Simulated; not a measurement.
# Hf2Cr3Si: what a guessed cell relaxes into, part 4 of 4

The task: take a trial cell of Hf2Cr3Si to zero force and stress.

DFT PBE, scalar-relativistic, plane waves, PAW. Earlier steps stand in the parts before.

**5. Changing settings: dr2_threshold 1.0e-11, chi_scale 0.3**

input.yaml

```yaml
crystal:
  lattice:
    - [3.9061802273, 0.0, 0.0]
    - [-1.9530901136, 3.3828513086, 0.0]
    - [0.0, 0.0, 8.6657463053]
  atoms:
    - { symbol: Hf, position: [0.3333333333, 0.6666666667, 0.8030940563] }
    - { symbol: Hf, position: [0.3333333333, 0.6666666667, 0.1969059437] }
    - { symbol: Cr, position: [0.0, 0.0, 0.0], spin: -1.64 }
    - { symbol: Cr, position: [0.3333333333, 0.6666666667, 0.5], spin: -1.64 }
    - { symbol: Cr, position: [0.6666666667, 0.3333333333, 0.5], spin: 2.49 }
    - { symbol: Si, position: [0.6666666667, 0.3333333333, 0.0] }
basis:
  ecutwfc: 420
kpoints:
  mp_grid: { grid: [12, 12, 6] }
hamiltonian:
  xc: pbe
scf:
  occupations: { method: gaussian, width: 0.1 }
  convergence: { dr2_threshold: 1.0e-11 }
  initial_density: { chi_scale: 0.3 }
output:
  forces: true
  eigenvalues: true
  stress: true
magnetization:
  spin_polarized: true
```

Launch:

```sh
$ dft run input.yaml --threads 4 --pin off --max-ram 8192MiB --backend cpu --events-out ev --progress --plain --runs-dir out
```

Standard output:

```text
Warning: RAYON_NUM_THREADS=4 ignored (pool sized by the plan → 4); use --threads N
Engine: dft, x86_64-unknown-linux-gnu
Pseudopotentials: kind: paw
Pseudopotential: Hf, paw, valence charge 26, recommended cutoff 420 eV (normal), Hf.paw
Pseudopotential: Cr, paw, valence charge 14, recommended cutoff 420 eV (normal), Cr.paw
Pseudopotential: Si, paw, valence charge 4, recommended cutoff 420 eV (normal), Si.paw
Functional definition: PBE
  parameter kappa = 0.804
  parameter beta = 0.06672455060314922
  exchange = pbe_x(kappa = kappa, mu = beta*pi^2/3)
  correlation = pbe_c(beta = beta)
Crystal: 6 atoms, lattice volume = 114.509 Å³
Basis set: ecut = 420 eV, 2285 PW (Γ), exchange–correlation on 54×54×120 points (8 copies of the dense FFT grid, shifted against one another)
Bands: 63, of which v1, the nominal top of the filled ones, is band 49 counted from 1 (48 counted from 0)
Symmetry: 12 space group operations
Space group: P-6m2 (ITA 187), of the structure as read, at distance tolerance 4.9e-5 Å
Magnetic group: BNS 187.209 (UNI 1439), of the structure as read, at distance tolerance 4.9e-5 Å
k-points: 76 of 864 (time reversal used)
Non-local potential: Hf, projectors of the file, l = 0: 3, l = 1: 2, l = 2: 2, l = 3: 3
Non-local potential: Cr, projectors of the file, l = 0: 3, l = 1: 2, l = 2: 3, l = 3: 1
Non-local potential: Si, projectors of the file, l = 0: 2, l = 1: 2, l = 2: 2
PAW form: soft (Blöchl's): semilocal exchange-correlation on the pseudo side does not see the compensation charge
PAW one-centre angular grid: Hf, 590 points (default); XC on 64 Gauss nodes
PAW one-centre angular grid: Cr, 590 points (default); XC on 64 Gauss nodes
PAW one-centre angular grid: Si, 110 points (default); XC on 64 Gauss nodes
Initial density: superposition of atomic densities (chi_scale 0.3, normalization cell)
Starting moments: Σ|m| = 5.77 μB on 3 of 6 sites
Initial wavefunctions: pseudopotential atomic-orbital guess
Functional: x = pbe(κ = 0.804, μ = 0.2195149727645171), c = pbe(β = 0.06672455060314922)
SCF iter   1: F=—  HF=-42213.412214 eV  |F-HF|=—  |Δ(HF+E_count)|=         —  Δρ=7.28e-2 (↑5.96e-2 ↓7.28e-2)  dr2=2.08e1  dr2_m=1.24e0  M=-0.092 μB ∫|m|=3.508 μB  β_m=0.30  ethr=3.10e-3  ⟨swp⟩=5.2  Hψ=32026  notcnv=0  defer=2
Mixer restart at iter 1: flushing history
preconditioner: auto → Kerker (q_TF=auto, 2.658 Å⁻¹)  [metal: Δε(μ)=0.002 eV  Ē_g=9.095 eV  σ=0.100 eV  W_gap=0.01  n_scr=36 (ndim 8)  ℏωp=26.4 eV  f_vac=0.000  D(μ)=7.53/eV (n_scr^D=80)]
spin=Collinear: Kerker preconditioning applied to the charge; magnetization (m = ρ↑ − ρ↓) channel mixes plain (no charge-response kernel on spin).
SCF iter   2: F=—  HF=-42209.329377 eV  |F-HF|=—  |Δ(HF+E_count)|=    4.08e0  Δρ=3.40e-2 (↑2.93e-2 ↓3.40e-2)  dr2=6.51e0  dr2_m=3.57e-1  M=-0.210 μB ∫|m|=4.544 μB  β_m=0.39  ethr=3.10e-3  ⟨swp⟩=3.0  Hψ=19619  notcnv=0  defer=928
SCF iter   3: F=—  HF=-42208.202779 eV  |F-HF|=—  |Δ(HF+E_count)|=    1.13e0  Δρ=2.15e-2 (↑2.12e-2 ↓2.15e-2)  dr2=2.04e0  dr2_m=3.10e-1  M=-0.198 μB ∫|m|=5.265 μB  β_m=0.69  ethr=3.10e-3  ⟨swp⟩=2.1  Hψ=13129  notcnv=0  defer=947
SCF iter   4: F=—  HF=-42208.022360 eV  |F-HF|=—  |Δ(HF+E_count)|=   1.80e-1  Δρ=4.89e-3 (↑4.89e-3 ↓3.62e-3)  dr2=1.37e-1  dr2_m=3.61e-3  M=-0.017 μB ∫|m|=5.587 μB  β_m=0.76  ethr=2.08e-3  ⟨swp⟩=2.6  Hψ=13676  notcnv=0  defer=932
SCF iter   5: F=—  HF=-42208.012633 eV  |F-HF|=—  |Δ(HF+E_count)|=   9.73e-3  Δρ=4.10e-3 (↑2.78e-3 ↓4.10e-3)  dr2=3.61e-2  dr2_m=4.50e-3  M=0.072 μB ∫|m|=5.432 μB  β_m=0.73  ethr=1.40e-4  ⟨swp⟩=2.1  Hψ=18764  notcnv=0  defer=921
SCF iter   6: F=—  HF=-42208.018940 eV  |F-HF|=—  |Δ(HF+E_count)|=   6.31e-3  Δρ=2.85e-3 (↑1.75e-3 ↓2.85e-3)  dr2=1.24e-2  dr2_m=2.96e-3  M=0.105 μB ∫|m|=5.400 μB  β_m=0.75  ethr=3.68e-5  ⟨swp⟩=2.0  Hψ=15757  notcnv=0  defer=921
SCF iter   7: F=—  HF=-42208.020114 eV  |F-HF|=—  |Δ(HF+E_count)|=   1.17e-3  Δρ=8.18e-4 (↑7.67e-4 ↓8.18e-4)  dr2=9.89e-4  dr2_m=4.81e-4  M=0.144 μB ∫|m|=5.400 μB  β_m=0.87  ethr=1.26e-5  ⟨swp⟩=2.0  Hψ=16903  notcnv=0  defer=921
SCF iter   8: F=—  HF=-42208.020387 eV  |F-HF|=—  |Δ(HF+E_count)|=   2.74e-4  Δρ=6.83e-4 (↑6.83e-4 ↓6.02e-4)  dr2=2.22e-4  dr2_m=4.03e-4  M=0.181 μB ∫|m|=5.379 μB  β_m=0.94  ethr=1.01e-6  ⟨swp⟩=2.0  Hψ=16787  notcnv=0  defer=921
SCF iter   9: F=—  HF=-42208.020521 eV  |F-HF|=—  |Δ(HF+E_count)|=   1.33e-4  Δρ=6.63e-4 (↑6.63e-4 ↓4.58e-4)  dr2=6.20e-4  dr2_m=2.33e-4  M=0.216 μB ∫|m|=5.343 μB  β_m=0.97  ethr=2.27e-7  ⟨swp⟩=2.0  Hψ=17029  notcnv=0  defer=921
SCF iter  10: F=—  HF=-42208.020580 eV  |F-HF|=—  |Δ(HF+E_count)|=   5.91e-5  Δρ=7.13e-4 (↑2.82e-4 ↓7.13e-4)  dr2=7.35e-4  dr2_m=1.78e-4  M=0.257 μB ∫|m|=5.301 μB  β_m=0.98  ethr=2.27e-7  ⟨swp⟩=2.3  Hψ=17182  notcnv=0  defer=921
SCF iter  11: F=—  HF=-42208.020665 eV  |F-HF|=—  |Δ(HF+E_count)|=   8.49e-5  Δρ=4.06e-4 (↑2.46e-4 ↓4.06e-4)  dr2=5.81e-4  dr2_m=3.86e-5  M=0.288 μB ∫|m|=5.257 μB  β_m=0.96  ethr=2.27e-7  ⟨swp⟩=2.0  Hψ=16190  notcnv=0  defer=921
SCF iter  12: F=—  HF=-42208.020631 eV  |F-HF|=—  |Δ(HF+E_count)|=   3.37e-5  Δρ=2.13e-4 (↑2.13e-4 ↓1.25e-4)  dr2=9.11e-5  dr2_m=1.74e-5  M=0.295 μB ∫|m|=5.253 μB  β_m=0.85  ethr=2.27e-7  ⟨swp⟩=2.0  Hψ=17024  notcnv=0  defer=921
SCF iter  13: F=—  HF=-42208.020516 eV  |F-HF|=—  |Δ(HF+E_count)|=   1.15e-4  Δρ=7.20e-5 (↑5.33e-5 ↓7.20e-5)  dr2=8.89e-6  dr2_m=2.32e-6  M=0.303 μB ∫|m|=5.239 μB  β_m=0.86  ethr=9.30e-8  ⟨swp⟩=2.0  Hψ=15886  notcnv=0  defer=921
SCF iter  14: F=—  HF=-42208.020518 eV  |F-HF|=—  |Δ(HF+E_count)|=   2.26e-6  Δρ=6.18e-5 (↑3.22e-5 ↓6.18e-5)  dr2=8.83e-6  dr2_m=5.61e-7  M=0.308 μB ∫|m|=5.232 μB  β_m=0.75  ethr=9.07e-9  ⟨swp⟩=2.0  Hψ=16817  notcnv=0  defer=921
SCF iter  15: F=—  HF=-42208.020518 eV  |F-HF|=—  |Δ(HF+E_count)|=   4.23e-7  Δρ=1.65e-5 (↑1.44e-5 ↓1.65e-5)  dr2=1.02e-6  dr2_m=1.26e-7  M=0.309 μB ∫|m|=5.230 μB  β_m=0.87  ethr=9.01e-9  ⟨swp⟩=2.0  Hψ=15850  notcnv=0  defer=921
SCF iter  16: F=—  HF=-42208.020518 eV  |F-HF|=—  |Δ(HF+E_count)|=   3.20e-7  Δρ=9.88e-6 (↑9.88e-6 ↓7.78e-6)  dr2=2.45e-7  dr2_m=4.49e-8  M=0.309 μB ∫|m|=5.230 μB  β_m=0.94  ethr=1.04e-9  ⟨swp⟩=2.0  Hψ=14173  notcnv=0  defer=921
SCF iter  17: F=—  HF=-42208.020518 eV  |F-HF|=—  |Δ(HF+E_count)|=   1.31e-7  Δρ=6.77e-6 (↑6.18e-6 ↓6.77e-6)  dr2=1.21e-7  dr2_m=2.50e-8  M=0.308 μB ∫|m|=5.230 μB  β_m=0.76  ethr=2.50e-10  ⟨swp⟩=2.0  Hψ=14642  notcnv=0  defer=921
SCF iter  18: F=—  HF=-42208.020518 eV  |F-HF|=—  |Δ(HF+E_count)|=   2.55e-9  Δρ=3.57e-6 (↑3.57e-6 ↓2.39e-6)  dr2=2.87e-8  dr2_m=4.01e-9  M=0.307 μB ∫|m|=5.230 μB  β_m=0.88  ethr=1.24e-10  ⟨swp⟩=2.0  Hψ=15834  notcnv=0  defer=921
SCF iter  19: F=—  HF=-42208.020518 eV  |F-HF|=—  |Δ(HF+E_count)|=   2.01e-8  Δρ=2.92e-6 (↑2.92e-6 ↓2.34e-6)  dr2=1.73e-8  dr2_m=3.96e-9  M=0.307 μB ∫|m|=5.231 μB  β_m=0.83  ethr=2.93e-11  ⟨swp⟩=2.0  Hψ=15975  notcnv=0  defer=921
SCF iter  20: F=—  HF=-42208.020518 eV  |F-HF|=—  |Δ(HF+E_count)|=  9.97e-10  Δρ=6.69e-7 (↑6.69e-7 ↓2.80e-7)  dr2=8.80e-10  dr2_m=1.11e-10  M=0.307 μB ∫|m|=5.231 μB  β_m=0.89  ethr=1.77e-11  ⟨swp⟩=2.1  Hψ=12341  notcnv=0  defer=921
SCF iter  21: F=—  HF=-42208.020518 eV  |F-HF|=—  |Δ(HF+E_count)|=  1.75e-10  Δρ=4.65e-7 (↑2.26e-7 ↓4.65e-7)  dr2=6.07e-10  dr2_m=3.40e-11  M=0.307 μB ∫|m|=5.231 μB  β_m=0.71  ethr=1.00e-12  ⟨swp⟩=2.0  Hψ=16644  notcnv=0  defer=921
SCF iter  22: F=—  HF=-42208.020518 eV  |F-HF|=—  |Δ(HF+E_count)|=  2.91e-11  Δρ=1.30e-7 (↑1.10e-7 ↓1.30e-7)  dr2=2.50e-11  dr2_m=1.12e-11  M=0.307 μB ∫|m|=5.231 μB  β_m=0.86  ethr=1.00e-12  ⟨swp⟩=2.1  Hψ=11677  notcnv=0  defer=921
SCF iter  23: F=—  HF=-42208.020518 eV  |F-HF|=—  |Δ(HF+E_count)|=  7.28e-12  Δρ=6.98e-8 (↑6.78e-8 ↓6.98e-8)  dr2=3.75e-12  dr2_m=4.41e-12  M=0.307 μB ∫|m|=5.231 μB  β_m=0.93  ethr=1.00e-12  ⟨swp⟩=1.0  Hψ=9576  notcnv=0  defer=921
SCF iter  24: F=—  HF=-42208.020518 eV  |F-HF|=—  |Δ(HF+E_count)|=  7.28e-12  Δρ=4.97e-8 (↑1.13e-8 ↓4.97e-8)  dr2=5.74e-12  dr2_m=7.13e-13  M=0.307 μB ∫|m|=5.231 μB  β_m=0.88  ethr=1.00e-12  ⟨swp⟩=1.0  Hψ=9576  notcnv=0  defer=921
SCF iter  25: F=—  HF=-42208.020518 eV  |F-HF|=—  |Δ(HF+E_count)|=    0.00e0  Δρ=2.23e-8 (↑1.49e-8 ↓2.23e-8)  dr2=2.12e-12  dr2_m=4.41e-14  M=0.307 μB ∫|m|=5.231 μB  β_m=0.71  ethr=1.00e-12  ⟨swp⟩=1.0  Hψ=9576  notcnv=0  defer=921
SCF iter  26: F=-42208.020518 eV  HF=-42208.020518 eV  |F-HF|=1.46e-11  |Δ(HF+E_count)|=  1.46e-11  Δρ=7.38e-9 (↑4.81e-9 ↓7.38e-9)  dr2=2.40e-13  dr2_m=6.18e-15  M=0.307 μB ∫|m|=5.231 μB  ethr=1.00e-12  ⟨swp⟩=9.7  Hψ=41482  notcnv=0
SCF 1 converged in 26 iterations: F = -42208.020518 eV  dr2 = 2.40e-13
SCF converged after 26 iterations
Magnetization: 0.3066 μB (49.1533 up, 48.8467 down)
Absolute magnetization: 5.2330 μB (∫|ρ↑−ρ↓|, with the PAW one-centre terms)
Spin contamination: 1.8118 ħ² per cell (⟨S²⟩ above its minimum at these occupations)
Per-site moments (μB) at R_I (Å): [(0.03184659070432618, 1.0834461818977974), (0.03184659070432652, 1.0834461818977978), (-0.3615194933516813, 0.9302841098653125), (-1.7700696793728707, 0.9302841098653125), (2.130264531924206, 0.9302841098653125), (0.005542583157601102, 0.9302841098653125)]
Free energy (F): -42208.020518 eV
Harris-Foulkes:  -42208.020518 eV  (|F-HF|=1.46e-11)
Internal energy: -42207.986371 eV  (E = F + TS)
E sigma→0 (E₀):  -42208.003445 eV
Entropy (-TS):   -0.034147 eV (-5.691 meV/atom)
Fermi energy:    14.096036 eV
--- Per-component energies (eV) ---
  E_band       = -827.559691
  E_kinetic    = 1919.121926
  E_local      = -17181.419024  (includes V_loc(G=0)·N_el)
  E_nonlocal   = -2212.421563
  E_hartree    = 7823.336461
  E_xc         = -1070.418773
  E_vxc        = -1108.349900  (∫ρ·V_xc dr)
  E_paw        = -17962.946270  (= ΣΔE_a)
  E_vpaw       = 2108.834814  (= ΣTr[D̂ρ^β])
  E_aug_tail   = 0.001133  (compensation charges beyond the density's cutoff)
  E_ewald      = -13523.240261
  E_smearing   = -0.034147  (= −TS)
  E_closure    = -0.000000  (closes the sum)
  Σ components = -42208.020518   (vs F -42208.020518, Δ=0.00e0)
--- Forces (eV/Å), atoms counted from 1 ---
  atom   1  Hf     0.00000000     0.00000000     0.00875760
  atom   2  Hf     0.00000000     0.00000000    -0.00875760
  atom   3  Cr     0.00000000    -0.00000000     0.00000000
  atom   4  Cr    -0.00000000     0.00000000     0.00000000
  atom   5  Cr    -0.00000000    -0.00000000     0.00000000
  atom   6  Si     0.00000000    -0.00000000     0.00000000
  max |Σ_I F_I| component: 3.49e-16 eV/Å
--- Stress (GPa, compression-positive) ---
       -0.021820      -0.000000       0.000000
       -0.000000      -0.021820       0.000000
        0.000000       0.000000      -0.025867
  P = ⅓ Tr σ = -0.0232 GPa (-0.232 kbar)
--- Band table (eV; the first three rows and the last of 152) ---
  k-point 0 ↑: bands = ["-58.0140", "-56.5762", "-55.5771", "-48.0075", "-48.0044", "-29.4728", "-29.4285", "-29.4285", "-28.0537", "-28.0537", "-27.8839", "-27.0597", "-26.9446", "-26.9446", "-16.7041", "-16.6374", "-16.6374", "-16.6280", "-16.6280", "-16.5677", "1.9900", "1.9949", "2.0130", "2.0132", "2.0258", "2.0258", "2.0298", "2.0298", "2.0373", "2.0424", "2.0424", "2.0511", "2.0511", "2.0520", "4.4661", "9.2079", "9.4554", "10.8629", "10.8629", "11.8067", "12.5365", "12.6657", "12.6657", "13.1249", "13.1249", "13.2742", "13.2742", "14.0968", "14.3288", "14.3288", "14.8980", "15.0926", "15.0926", "15.2649", "15.2649", "16.7319", "16.7319", "16.8193", "17.0103", "17.0103", "17.5488", "18.2069", "18.2069"]
  k-point 1 ↑: bands = ["-58.0140", "-56.5762", "-55.5771", "-48.0076", "-48.0043", "-29.4728", "-29.4285", "-29.4285", "-28.0536", "-28.0536", "-27.8838", "-27.0598", "-26.9446", "-26.9446", "-16.7001", "-16.6375", "-16.6375", "-16.6279", "-16.6279", "-16.5717", "1.9901", "1.9949", "2.0130", "2.0132", "2.0258", "2.0258", "2.0298", "2.0298", "2.0379", "2.0423", "2.0423", "2.0513", "2.0513", "2.0514", "4.4728", "8.8880", "9.8702", "10.8616", "10.8616", "11.7475", "12.5720", "12.6866", "12.6866", "13.1199", "13.1199", "13.2157", "13.2157", "13.9394", "14.4137", "14.4137", "14.9182", "15.0600", "15.0600", "15.3178", "15.3178", "16.5261", "16.5770", "16.5770", "17.1426", "17.1426", "17.8220", "18.0952", "18.0952"]
  k-point 2 ↑: bands = ["-58.0140", "-56.5762", "-55.5771", "-48.0077", "-48.0041", "-29.4728", "-29.4285", "-29.4285", "-28.0536", "-28.0536", "-27.8838", "-27.0598", "-26.9446", "-26.9446", "-16.6914", "-16.6377", "-16.6377", "-16.6277", "-16.6277", "-16.5806", "1.9903", "1.9947", "2.0130", "2.0132", "2.0258", "2.0258", "2.0298", "2.0298", "2.0391", "2.0419", "2.0419", "2.0500", "2.0517", "2.0517", "4.4864", "8.6136", "10.4016", "10.8590", "10.8590", "11.5594", "12.6563", "12.7409", "12.7409", "13.0984", "13.0984", "13.1101", "13.1101", "13.6575", "14.5991", "14.5991", "14.9130", "14.9684", "14.9684", "15.4509", "15.4509", "16.1824", "16.3339", "16.3339", "17.3488", "17.3488", "17.8486", "17.8486", "18.1447"]
  k-point 75 ↓: bands = ["-57.5723", "-56.9785", "-55.5940", "-47.9861", "-47.9819", "-29.1657", "-29.0186", "-28.9274", "-28.4616", "-28.4591", "-28.2769", "-27.0386", "-26.9741", "-26.8823", "-16.6627", "-16.6611", "-16.6526", "-16.6441", "-16.6366", "-16.5476", "2.0051", "2.0058", "2.0089", "2.0094", "2.0242", "2.0314", "2.0346", "2.0356", "2.0431", "2.0443", "2.0532", "2.0541", "2.0547", "2.0596", "6.3301", "9.8855", "9.9238", "11.0629", "11.5047", "11.9145", "12.0824", "12.4810", "12.5920", "13.1126", "13.2072", "13.3341", "13.4300", "13.6930", "13.9806", "14.1049", "14.4568", "14.6199", "15.5568", "15.5841", "16.1377", "16.3224", "16.4727", "16.7430", "16.7801", "17.6251", "18.0150", "18.0451", "18.5952"]
```

Run time: 2 min. Hardware: 4 threads of Intel Xeon at 2.50GHz (Skylake/Cascade Lake), shared host; peak memory 1.1 GiB.

| run | ending | energy change | pressure (GPa) | gap (eV) | abs. moment (μB) | force (eV/Å) | cycles | time |
| --- | --- | --- | --- | --- | --- | --- | --- | --- |
| step 4 | converged | 0 | 0.0 | 0.00 | 5.23 | 0.01 | - | 7.2 min |
| variant | converged | 0.0 meV/atom | 0.0 | 0.00 | 5.23 | 0.01 | 26 | 2 min |

The changed convergence setting and start doesn't alter the result here (within 0.5 meV/atom).

**6. Results**

The summary covers parts 1 to 4. Changes of volume or cell count from the first structure of part 1.

| quantity | value |
| --- | --- |
| symmetry at the end (tolerance 0.05 Å) | space group P-6m2 (No. 187) |
| conventional cell | a = 3.906 Å, b = 3.906 Å, c = 8.666 Å, α = 90.00°, β = 90.00°, γ = 120.00° |
| volume | 19.08 Å³/atom |
| energy over the elements | +0.63 eV/atom |
| gap on the mesh | none (metal) |
| total moment | 0.31 μB/cell |

What this shows: The space group P-6m2 (No. 187) is kept, and the volume per atom grows by 4.0 % from the first guess. The formation energy is positive, so the separate elements lie lower. No finished test with a distortion of lower symmetry is shown, so the end may be a saddle point. The runs treat Hf without spin-orbit coupling. Other magnetic orders were not searched.
